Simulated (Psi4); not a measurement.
# GaH2OF (SMILES [OH][GaH][F]): BHLYP/cc-pVDZ

Aim: the vertical ionisation energy of GaH2OF at BHLYP/cc-pVDZ, from 2 runs. 

The calculation is run with Psi4 1.11.

## Step 1: The system as given

GaH2OF: 5 atoms, total charge 0, spin state singlet. As SMILES, `[OH][GaH][F]`. The coordinates come from a PBE0-D4/def2-TZVP relaxation. This is one conformer, not always the lowest.

Bond lengths: O1–Ga2 1.771 Å, Ga2–F3 1.746 Å, O1–H4 0.959 Å, Ga2–H5 1.545 Å. Angles: O1–Ga2–F3 111.1°, O1–Ga2–H5 128.8°, F3–Ga2–H5 120.0°, Ga2–O1–H4 114.5°.

## Step 2: Energy and gradient at BHLYP/cc-pVDZ

input.json reads:

```json
{
  "schema_name": "qcschema_input",
  "schema_version": 1,
  "molecule": {
    "schema_name": "qcschema_molecule",
    "schema_version": 2,
    "symbols": ["O", "Ga", "F", "H", "H"],
    "geometry": [-2.13614641, -1.11248177, -0.53630427, 0.72508791, 0.53006818, 0.02947973, 0.82826696, 3.3595551, -1.66522666, -2.28770245, -2.68473391, 0.35375673, 2.96498029, -0.23168042, 1.74024879],
    "molecular_charge": 0,
    "molecular_multiplicity": 1,
    "fix_symmetry": "c1",
    "fix_com": true,
    "fix_orientation": true
  },
  "driver": "gradient",
  "model": {
    "method": "bhhlyp",
    "basis": "cc-pVDZ"
  },
  "keywords": {
    "reference": "rks",
    "puream": true,
    "e_convergence": 1e-09,
    "d_convergence": 1e-08,
    "scf_type": "pk",
    "dft_radial_points": 99,
    "dft_spherical_points": 590,
    "scf_properties": ["QUADRUPOLE", "DIPOLE", "MAYER_INDICES"]
  }
}
```

Launch:

```sh
$ psi4 --qcschema input.json -n 1 --memory 2200MB
```

stdout (excerpt; [...] marks lines left out):

```text
[...]
  Running in c1 symmetry.
[...]
  Nuclear repulsion =  198.339104522088945
[...]
  Multiplicity = 1
[...]
  Nalpha       = 25
  Nbeta        = 25
[...]
    Number of basis functions: 65
[...]
   @RKS iter   1: -2100.53045816788608   -3.89337e+00   1.52748e-02 DIIS/ADIIS
[...]
   @RKS iter  11: -2101.05602171630380   -3.63798e-12   2.84892e-09 DIIS
[...]
    Orbital Energies [Eh]
    ---------------------
    Doubly Occupied:
       1A   -375.027901     2A    -46.847782     3A    -41.441962
       4A    -41.437957     5A    -41.437591     6A    -25.260642
       7A    -19.691879     8A     -5.900499     9A     -4.116054
      10A     -4.108580    11A     -4.107266    12A     -1.280620
      13A     -1.130698    14A     -1.031287    15A     -1.030068
      16A     -1.028729    17A     -1.023454    18A     -1.010856
      19A     -0.585435    20A     -0.517819    21A     -0.464467
      22A     -0.464072    23A     -0.453536    24A     -0.395255
      25A     -0.392417
[...]
  @RKS Final Energy: -2101.05602171630380
   => Energetics <=
    Nuclear Repulsion Energy =            198.3391045220889453
    One-Electron Energy =               -3323.9295080796036927
    Two-Electron Energy =                1073.1400251950792608
    DFT Exchange-Correlation Energy =     -48.6056433538685084
    Empirical Dispersion Energy =           0.0000000000000000
    VV10 Nonlocal Energy =                  0.0000000000000000
    Total Energy =                      -2101.0560217163042580
[...]
 Multipole Moments:
 ------------------------------------------------------------------------------------
     Multipole            Electronic (a.u.)      Nuclear  (a.u.)        Total (a.u.)
 ------------------------------------------------------------------------------------
 L = 1.  Multiply by 2.5417464519 to convert [e a0] to [Debye]
 Dipole X            :        -13.1357829           13.5202344            0.3844515
 Dipole Y            :        -35.9056544           34.8518410           -1.0538134
 Dipole Z            :         17.1348053          -16.2695970            0.8652083
 Magnitude           :                                                    1.4166549
 L = 2.  Multiply by 1.3450342976 to convert [e a0^2] to [Debye ang]
 Quadrupole XX       :        -94.0700135           73.0022247          -21.0677888
 Quadrupole XY       :        -61.7034604           61.4245393           -0.2789211
[...]
  -Total Gradient:
     Atom            X                  Y                   Z
    ------   -----------------  -----------------  -----------------
       1        0.000784724044     0.004643971483    -0.002443731233
       2       -0.001747085413     0.001059441306    -0.001625789467
       3       -0.000581139665    -0.002679471395     0.001339330990
       4        0.000794167491    -0.002692361286     0.002109371820
       5        0.000800609774    -0.000333636270     0.000650463330
[...]
```

The result, in JSON:

```text
{
 "driver": "gradient",
 "model": {
  "method": "bhhlyp",
  "basis": "cc-pVDZ"
 },
 "success": true,
 "return_result": [0.0007847240436324038, 0.004643971482824763, -0.0024437312331429817, -0.0017470854134263095, 0.0010594413060838227, -0.0016257894673766295, -0.0005811396651940028, -0.00267947139512531, 0.0013393309902693315, 0.0007941674914461721, -0.0026923612857222556, 0.00210937181988044, 0.0008006097736168102, -0.00033363626971052995, 0.0006504633297043025],
 "properties": {
  "calcinfo_nbasis": 65,
  "calcinfo_nmo": 65,
  "calcinfo_nalpha": 25,
  "calcinfo_nbeta": 25,
  "calcinfo_natom": 5,
  "nuclear_repulsion_energy": 198.33910452208895,
  "return_energy": -2101.056021716304,
  "return_gradient": [0.0007847240436324038, 0.004643971482824763, -0.0024437312331429817, -0.0017470854134263095, 0.0010594413060838227, -0.0016257894673766295, -0.0005811396651940028, -0.00267947139512531, 0.0013393309902693315, 0.0007941674914461721, -0.0026923612857222556, 0.00210937181988044, 0.0008006097736168102, -0.00033363626971052995, 0.0006504633297043025],
  "scf_one_electron_energy": -3323.9295080796037,
  "scf_two_electron_energy": 1073.1400251950793,
  "scf_xc_energy": -48.60564335386851,
  "scf_dipole_moment": [0.38445149331438877, -1.0538133853500895, 0.8652083477099879],
  "scf_total_energy": -2101.056021716304,
  "scf_total_gradient": [0.0007847240436324038, 0.004643971482824763, -0.0024437312331429817, -0.0017470854134263095, 0.0010594413060838227, -0.0016257894673766295, -0.0005811396651940028, -0.00267947139512531, 0.0013393309902693315, 0.0007941674914461721, -0.0026923612857222556, 0.00210937181988044, 0.0008006097736168102, -0.00033363626971052995, 0.0006504633297043025],
  "scf_iterations": 11
 }
}
```

It took 50 s on 1 thread of Intel Xeon Platinum 8259CL at 2.50GHz (Skylake/Cascade Lake), shared host; peak memory 0.9 GiB.

## Step 3: The doublet cation: a single-point energy at UBHLYP/cc-pVDZ

input.inp reads:

```
memory 2.2 GB

molecule molecule1 {
  1 2
  O     -2.13614641    -1.11248177    -0.53630427
  Ga     0.72508791     0.53006818     0.02947973
  F      0.82826696     3.35955510    -1.66522666
  H     -2.28770245    -2.68473391     0.35375673
  H      2.96498029    -0.23168042     1.74024879
  units bohr
  symmetry c1
  no_reorient
  no_com
}

set {
  basis                cc-pVDZ
  reference            uks
  puream               true
  e_convergence        1e-09
  d_convergence        1e-08
  scf_type             pk
  dft_radial_points    99
  dft_spherical_points 590
  maxiter              100
}

result, w = energy("bhhlyp", return_wfn=True)
print_variables()
```

Launch:

```sh
$ psi4 -i input.inp -o input.out -n 1
```

input.out (excerpt; [...] marks lines left out):

```text
[...]
  Running in c1 symmetry.
[...]
  Nuclear repulsion =  198.339104522088945
[...]
  Multiplicity = 2
[...]
  Nalpha       = 25
  Nbeta        = 24
[...]
    Number of basis functions: 65
[...]
   @UKS iter   1: -2100.11137424705203   -3.47428e+00   1.53323e-02 ADIIS/DIIS
[...]
   @UKS iter  16: -2100.62414360666071   -4.54747e-13   8.15004e-09 DIIS
[...]
   @S^2 Observed:                7.535352366E-01
[...]
    Orbital Energies [Eh]
    ---------------------
    Alpha Occupied:
       1A   -375.298211     2A    -47.118184     3A    -41.712181
       4A    -41.708726     5A    -41.707477     6A    -25.483129
       7A    -20.166466     8A     -6.171258     9A     -4.385613
      10A     -4.381558    11A     -4.375556    12A     -1.590295
      13A     -1.498812    14A     -1.303733    15A     -1.302990
      16A     -1.296405    17A     -1.296334    18A     -1.287358
      19A     -0.986933    20A     -0.910838    21A     -0.867416
      22A     -0.737280    23A     -0.678744    24A     -0.675636
      25A     -0.642913
    Alpha Virtual:
[...]
  @UKS Final Energy: -2100.62414360666071
   => Energetics <=
    Nuclear Repulsion Energy =            198.3391045220889453
    One-Electron Energy =               -3309.5253321045820485
    Two-Electron Energy =                1058.9742253472295488
    DFT Exchange-Correlation Energy =     -48.4121413713968707
    Empirical Dispersion Energy =           0.0000000000000000
    VV10 Nonlocal Energy =                  0.0000000000000000
    Total Energy =                      -2100.6241436066607093
[...]
 Multipole Moments:
 ------------------------------------------------------------------------------------
     Multipole            Electronic (a.u.)      Nuclear  (a.u.)        Total (a.u.)
 ------------------------------------------------------------------------------------
 L = 1.  Multiply by 2.5417464519 to convert [e a0] to [Debye]
 Dipole X            :        -14.1970169           13.5202344           -0.6767825
 Dipole Y            :        -36.5775248           34.8518410           -1.7256838
 Dipole Z            :         16.9205161          -16.2695970            0.6509192
 Magnitude           :                                                    1.9646157
[...]
```

Wall time 27 s (1 thread of Intel Xeon Platinum 8259CL at 2.50GHz (Skylake/Cascade Lake), shared host); peak memory 0.9 GiB.

## Step 4: Results

At BHLYP/cc-pVDZ:

| quantity | value |
| --- | --- |
| singlet GaH2OF: total energy | -2101.05602 Eh |
| singlet GaH2OF: dipole moment | 3.60 D |
| singlet GaH2OF: HOMO energy | -10.68 eV |
| singlet GaH2OF: LUMO energy | -0.11 eV |
| singlet GaH2OF: HOMO–LUMO gap | 10.57 eV |
| singlet GaH2OF: largest force on an atom | 0.273 eV/Å |
| doublet cation: total energy | -2100.62414 Eh |
| doublet cation: HOMO energy (highest over α and β) | -17.46 eV |
| doublet cation: LUMO energy (lowest over α and β) | -12.99 eV |
| doublet cation: ⟨S²⟩ | 0.754 |
| vertical ionisation energy (to the doublet cation) | 11.752 eV |

In words: Removing an electron at fixed nuclei costs 11.75 eV (1134 kJ/mol). The largest force (singlet GaH2OF) is 0.27 eV/Å: the shape isn't a stationary point for this species at this level. −ε(HOMO) before ionisation, 10.68 eV, is 1.07 eV below this ionisation energy.
